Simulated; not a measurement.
# Si2HC2: the cost of one run

Program: an electronic-structure code. Level of theory: DFT PBE+D3(BJ), scalar-relativistic, plane waves, PAW. These are calculated values, not measurements.

21 further runs of the same task are left out: 21 set aside as unsound or not needed.

**1. The structure to begin with**

The structure is monoclinic, space group Cm (No. 8). Conventional cell: a = 10.708 Å, b = 6.182 Å, c = 18.000 Å, α = 90.00°, β = 90.00°, γ = 90.00°. C (site symmetry 1) is surrounded by 3 Si at 1.78 Å and 1 H at 1.86 Å. C (site symmetry m) is surrounded by 3 Si at 1.78 Å. Around Si (site symmetry m) lie 3 C at 1.78 Å. Si (site symmetry 1) is surrounded by 3 C at 1.78 Å and 1 H at 1.86 Å. Around H (site symmetry 1) lie 1 H at 0.65 Å.

Structure file:

```cif
data_structure
_symmetry_space_group_name_H-M 'Cm'
_symmetry_Int_Tables_number 8
_cell_length_a 10.7083
_cell_length_b 6.1824
_cell_length_c 18.0000
_cell_angle_alpha 90.000
_cell_angle_beta 90.000
_cell_angle_gamma 90.000
_cell_volume 1191.66
loop_
_atom_site_label
_atom_site_type_symbol
_atom_site_symmetry_multiplicity
_atom_site_Wyckoff_symbol
_atom_site_fract_x
_atom_site_fract_y
_atom_site_fract_z
_atom_site_occupancy
C1 C 4 b 0.41667 0.75000 0.22222 1
C2 C 2 a 0.66667 0.00000 0.22222 1
C3 C 2 a 0.66667 0.50000 0.22222 1
Si1 Si 2 a 0.33333 0.50000 0.22222 1
Si2 Si 4 b 0.58333 0.75000 0.22222 1
Si3 Si 2 a 0.33333 0.00000 0.22222 1
H1 H 4 b 0.50000 0.55257 0.28278 1
```

This is the geometry of the first run shown, built on a cell relaxed beforehand with the same method.

**2. Plan of the line**

Atoms count from 1 in the order of the input.

H2 lies flat over one site of a rigid substrate while its bond length and height are varied.

- distance H9-H10: 8 values from 0.650 to 2.650 Å
- height of the H2 axis above the plane of C1: 9 values from 0.45 to 3.60 Å

Nothing else is relaxed. Points are written as (first, second).

**3. The run at (0.650 Å, 1.09 Å)**

The cell repeats along c, and a dipole correction in the vacuum removes the field between the copies.

Input file input.yaml:

```yaml
crystal:
  lattice:
    - [6.1824279993, -1.0e-10, 0.0]
    - [-3.0912139996, 5.3541397045, 0.0]
    - [0.0, 0.0, 18.0]
  atoms:
    - { symbol: C, position: [0.1666666667, 0.3333333333, 0.2222222222] }
    - { symbol: C, position: [0.1666666667, 0.8333333333, 0.2222222222] }
    - { symbol: C, position: [0.6666666667, 0.3333333333, 0.2222222222] }
    - { symbol: C, position: [0.6666666667, 0.8333333333, 0.2222222222] }
    - { symbol: Si, position: [0.3333333333, 0.1666666667, 0.2222222222] }
    - { symbol: Si, position: [0.3333333333, 0.6666666667, 0.2222222222] }
    - { symbol: Si, position: [0.8333333333, 0.1666666667, 0.2222222222] }
    - { symbol: Si, position: [0.8333333333, 0.6666666667, 0.2222222222] }
    - { symbol: H, position: [0.4474316563, 0.5, 0.2827777778] }
    - { symbol: H, position: [0.5525683437, 0.5, 0.2827777778] }
basis:
  ecutwfc: 420
kpoints:
  mp_grid: { grid: [6, 6, 1] }
hamiltonian:
  xc: pbe
  dispersion: d3bj
scf:
  occupations: { method: gaussian, width: 0.05 }
output:
  forces: true
  eigenvalues: true
efield:
  axis: 3
  dipole_correction: true
  ramp_width: 0.04
```

The run is started by

```
$ dft run input.yaml --threads 1 --pin off --max-ram 3072MiB --backend cpu --events-out ev --progress --plain --runs-dir out
```

Q: Estimate wall time and peak memory on 1 thread of Intel Xeon 6975P-C (Granite Rapids), shared host.

About 13 s, with a peak of 0.68 GiB.
